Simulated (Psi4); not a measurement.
# C2H5I (iodoethane): revPBE/def2-SVP (core potential)

What is the vertical singlet–triplet gap of C2H5I (iodoethane) at revPBE/def2-SVP (core potential)? Input form: a Python script.

The results are computed with Psi4 1.11.

1 further run of the same task is left out (set aside as unsound or not needed).

## 1. The system as given

C2H5I has 8 atoms, charge 0, and is taken as a singlet. As SMILES, `CCI`. Geometry: relaxed at PBE0-D4/def2-TZVP.

Bond lengths: C1–C2 1.507 Å, C2–I3 2.149 Å, C1–H4 1.095 Å, C1–H5 1.091 Å, C1–H6 1.091 Å, C2–H7 1.088 Å, C2–H8 1.088 Å. Some angles: C1–C2–I3 112.1°, C1–C2–H7 112.7°, C1–C2–H8 112.7°, I3–C2–H7 104.7°, I3–C2–H8 104.7°, C2–C1–H4 109.4°, C2–C1–H5 111.5°, C2–C1–H6 111.5°, H7–C2–H8 109.2°, H4–C1–H5 108.1°.

## 2. Energy and forces at revPBE/def2-SVP (core potential)

File c2h5i.py:

```python
import psi4

psi4.set_memory('1600 MB')
psi4.set_num_threads(1)
psi4.core.set_output_file('c2h5i.out', False)

m = psi4.geometry("""
C     -0.500190     0.582180    -0.299820
C      0.252650    -0.633920     0.174030
I      2.115470    -0.115950     1.112190
H     -1.438760     0.268350    -0.769010
H      0.074520     1.146430    -1.035610
H     -0.741840     1.250300     0.527990
H      0.528870    -1.300840    -0.639770
H     -0.290720    -1.196550     0.930020
symmetry c1
no_reorient
no_com
""")

psi4.set_options({
    'basis': 'def2-SVP',
    'puream': True,
    'e_convergence': 1e-09,
    'd_convergence': 1e-08,
    'scf_type': 'pk',
    'dft_radial_points': 99,
    'dft_spherical_points': 590,
})

energy_value, wavefunction = psi4.gradient("revpbe", molecule=m, return_wfn=True)
psi4.oeprop(wavefunction, "MAYER_INDICES", "DIPOLE", "WIBERG_LOWDIN_INDICES", title="REVPBE")
print('gradient / Eh bohr^-1')
print(energy_value.np.round(6))
print(f'energy = {wavefunction.energy():.10f} Eh')
for k, v in sorted(psi4.core.scalar_variables().items()):
    print(f'{k:45s} {v:18.10f}')
```

Started as:

```console
$ python c2h5i.py
```

c2h5i.out:

```text
[...]
    !!!  WARNING: ECP capability is in beta. Please check occupations closely.  !!!
[...]
  Running in c1 symmetry.
[...]
  Nuclear repulsion =  121.359122213315416
[...]
  Multiplicity = 1
[...]
  Nalpha       = 21
  Nbeta        = 21
[...]
    Number of basis functions: 79
[...]
   @RKS iter   1:  -376.49524952891670   -2.57335e+00   1.03401e-02 DIIS/ADIIS
[...]
   @RKS iter  12:  -376.87904590175924   -5.11591e-13   1.93981e-09 DIIS
[...]
    Orbital Energies [Eh]
    ---------------------
    Doubly Occupied:
       1A     -9.954831     2A     -9.916324     3A     -6.595232
       4A     -4.665752     5A     -4.650140     6A     -4.649981
       7A     -1.801061     8A     -1.796520     9A     -1.796362
      10A     -1.783632    11A     -1.783629    12A     -0.717277
      13A     -0.622525    14A     -0.545502    15A     -0.420832
      16A     -0.392733    17A     -0.359502    18A     -0.326886
      19A     -0.296933    20A     -0.217406    21A     -0.216219
[...]
  @RKS Final Energy:  -376.87904590175924
   => Energetics <=
    Nuclear Repulsion Energy =            121.3591222133154162
    One-Electron Energy =                -864.7452720232997763
    Two-Electron Energy =                 401.4563820817319311
    DFT Exchange-Correlation Energy =     -34.9492781735068334
    Empirical Dispersion Energy =           0.0000000000000000
    VV10 Nonlocal Energy =                  0.0000000000000000
    Total Energy =                       -376.8790459017592411
[...]
  -Total Gradient:
     Atom            X                  Y                   Z
    ------   -----------------  -----------------  -----------------
       1       -0.000107124618     0.002425144960    -0.000214454223
       2        0.001793691963    -0.004264019617     0.001228200224
       3       -0.013111652823    -0.002182590552    -0.006700910485
       4        0.009639858826     0.002694887737     0.004853394396
       5       -0.005263386736    -0.006311492509     0.007999081164
       6        0.003182928015    -0.007387656010    -0.008177591828
       7       -0.002493902097     0.008073539055     0.008988746428
       8        0.006363225458     0.006951096359    -0.007974493898
[...]
 Multipole Moments:
 ------------------------------------------------------------------------------------
     Multipole            Electronic (a.u.)      Nuclear  (a.u.)        Total (a.u.)
 ------------------------------------------------------------------------------------
 L = 1.  Multiply by 2.5417464519 to convert [e a0] to [Debye]
 Dipole X            :        -94.2439342           93.6049002           -0.6390340
 Dipole Y            :          5.6448347           -5.7476020           -0.1027674
 Dipole Z            :        -49.5799351           49.2531225           -0.3268125
 Magnitude           :                                                    0.7250738
[...]
```

Standard output:

```text
gradient / Eh bohr^-1
[[-0.000107  0.002425 -0.000214]
 [ 0.001794 -0.004264  0.001228]
 [-0.013112 -0.002183 -0.006701]
 [ 0.00964   0.002695  0.004853]
 [-0.005263 -0.006311  0.007999]
 [ 0.003183 -0.007388 -0.008178]
 [-0.002494  0.008074  0.008989]
 [ 0.006363  0.006951 -0.007974]]
energy = -376.8790459018 Eh
CURRENT ENERGY                                   -376.8790459018
CURRENT REFERENCE ENERGY                         -376.8790459018
DD SOLVATION ENERGY                                 0.0000000000
DFT FUNCTIONAL TOTAL ENERGY                      -376.8790459018
DFT TOTAL ENERGY                                 -376.8790459018
DFT VV10 ENERGY                                     0.0000000000
DFT XC ENERGY                                     -34.9492781735
GRID ELECTRONS ALPHA                               20.9999988610
GRID ELECTRONS BETA                                20.9999988610
GRID ELECTRONS TOTAL                               41.9999977220
NUCLEAR REPULSION ENERGY                          121.3591222133
ONE-ELECTRON ENERGY                              -864.7452720233
PCM POLARIZATION ENERGY                             0.0000000000
PE ENERGY                                           0.0000000000
SCF ITERATION ENERGY                             -376.8790459018
SCF ITERATIONS                                     12.0000000000
SCF TOTAL ENERGY                                 -376.8790459018
TWO-ELECTRON ENERGY                               401.4563820817
XC GRID RADIAL POINTS                              99.0000000000
XC GRID SPHERICAL POINTS                          590.0000000000
XC GRID TOTAL POINTS                           437155.0000000000
```

It took 13 s on 1 thread of AMD EPYC 9R45 (Zen 5), shared host; peak memory 0.75 GiB.

## 3. The triplet: a single-point energy at U-revPBE/def2-SVP (core potential)

File c2h5i.xyz:

```xyz
8
C2H5I
C     -0.500190     0.582180    -0.299820
C      0.252650    -0.633920     0.174030
I      2.115470    -0.115950     1.112190
H     -1.438760     0.268350    -0.769010
H      0.074520     1.146430    -1.035610
H     -0.741840     1.250300     0.527990
H      0.528870    -1.300840    -0.639770
H     -0.290720    -1.196550     0.930020
```

File run.py:

```python
import psi4

psi4.set_memory('1600 MB')
psi4.set_num_threads(1)
psi4.core.set_output_file('output.dat', False)

with open('c2h5i.xyz') as f:
    atoms = ''.join(f.readlines()[2:])
m = psi4.geometry('0 3\n' + atoms + 'symmetry c1\nno_reorient\nno_com')

options = {'basis': 'def2-SVP', 'reference': 'uks', 'puream': True, 'e_convergence': 1e-09, 'd_convergence': 1e-08, 'scf_type': 'pk', 'dft_radial_points': 99, 'dft_spherical_points': 590, 'maxiter': 100}
psi4.set_options(options)

e_tot, wfn = psi4.energy('revpbe', molecule=m, return_wfn=True)
psi4.oeprop(wfn, 'MAYER_INDICES', 'MULLIKEN_CHARGES', 'LOWDIN_CHARGES')
print(f'revpbe energy: {e_tot:.10f} Eh')
```

Started as:

```console
$ python run.py
```

output.dat:

```text
[...]
    !!!  WARNING: ECP capability is in beta. Please check occupations closely.  !!!
[...]
  Running in c1 symmetry.
[...]
  Nuclear repulsion =  121.359122213315416
[...]
  Multiplicity = 3
[...]
  Nalpha       = 22
  Nbeta        = 20
[...]
    Number of basis functions: 79
[...]
   @UKS iter   1:  -376.23337728412696   -2.31148e+00   1.15662e-02 DIIS/ADIIS
[...]
   @UKS iter  21:  -376.71241294375716   -1.19371e-12   1.61197e-09 DIIS
[...]
   @S^2 Observed:                2.002669134E+00
[...]
    Orbital Energies [Eh]
    ---------------------
    Alpha Occupied:
       1A     -9.896808     2A     -9.888843     3A     -6.638375
       4A     -4.710309     5A     -4.696072     6A     -4.689051
       7A     -1.846555     8A     -1.843855     9A     -1.838105
      10A     -1.826437    11A     -1.825965    12A     -0.710927
      13A     -0.642236    14A     -0.536536    15A     -0.405491
      16A     -0.379117    17A     -0.339782    18A     -0.317169
      19A     -0.295531    20A     -0.280249    21A     -0.248472
      22A     -0.062190
    Alpha Virtual:
      23A      0.051156    24A      0.090387    25A      0.093172
[...]
  @UKS Final Energy:  -376.71241294375716
   => Energetics <=
    Nuclear Repulsion Energy =            121.3591222133154162
    One-Electron Energy =                -864.1037978350841513
    Two-Electron Energy =                 401.0068738578675038
    DFT Exchange-Correlation Energy =     -34.9746111798559625
    Empirical Dispersion Energy =           0.0000000000000000
    VV10 Nonlocal Energy =                  0.0000000000000000
    Total Energy =                       -376.7124129437571582
[...]
 Multipole Moments:
 ------------------------------------------------------------------------------------
     Multipole            Electronic (a.u.)      Nuclear  (a.u.)        Total (a.u.)
 ------------------------------------------------------------------------------------
 L = 1.  Multiply by 2.5417464519 to convert [e a0] to [Debye]
 Dipole X            :        -93.7752551           93.6049002           -0.1703549
 Dipole Y            :          5.6803060           -5.7476020           -0.0672961
 Dipole Z            :        -49.3375940           49.2531225           -0.0844715
 Magnitude           :                                                    0.2017052
[...]
  Mulliken Charges: (a.u.)
   Center  Symbol    Alpha    Beta     Spin     Total
       1     C     2.98034  2.99592 -0.01557  0.02374
       2     C     3.39261  2.89791  0.49470 -0.29052
       3     I    13.13521 11.73180  1.40342  0.13299
       4     H     0.49408  0.48111  0.01298  0.02481
       5     H     0.50097  0.48598  0.01499  0.01306
       6     H     0.50097  0.48598  0.01499  0.01306
       7     H     0.49791  0.46066  0.03725  0.04143
       8     H     0.49791  0.46066  0.03725  0.04143
   Total alpha = 22.00000, Total beta = 20.00000, Total charge = -0.00000
[...]
```

On the terminal:

```text
revpbe energy: -376.7124129438 Eh
```

Wall time 23 s (1 thread of AMD EPYC 9R45 (Zen 5), shared host); peak memory 0.75 GiB.

## 4. Results

Level: revPBE/def2-SVP (core potential).

```
                                        quantity          value
                           singlet: total energy  -376.87905 Eh
                          singlet: dipole moment         1.84 D
                            singlet: HOMO energy       -5.88 eV
                            singlet: LUMO energy       -1.36 eV
                          singlet: HOMO–LUMO gap        4.52 eV
               singlet: largest force on an atom     0.765 eV/Å
                           triplet: total energy  -376.71241 Eh
                          triplet: dipole moment         0.51 D
     triplet: HOMO energy (highest over α and β)       -1.69 eV
                                   triplet: ⟨S²⟩          2.003
vertical energy of the triplet above the singlet       4.534 eV
```

In words: At this shape the triplet lies 4.53 eV (105 kcal/mol) above the singlet. The largest force (singlet) is 0.77 eV/Å: the shape isn't a stationary point for this species at this level.
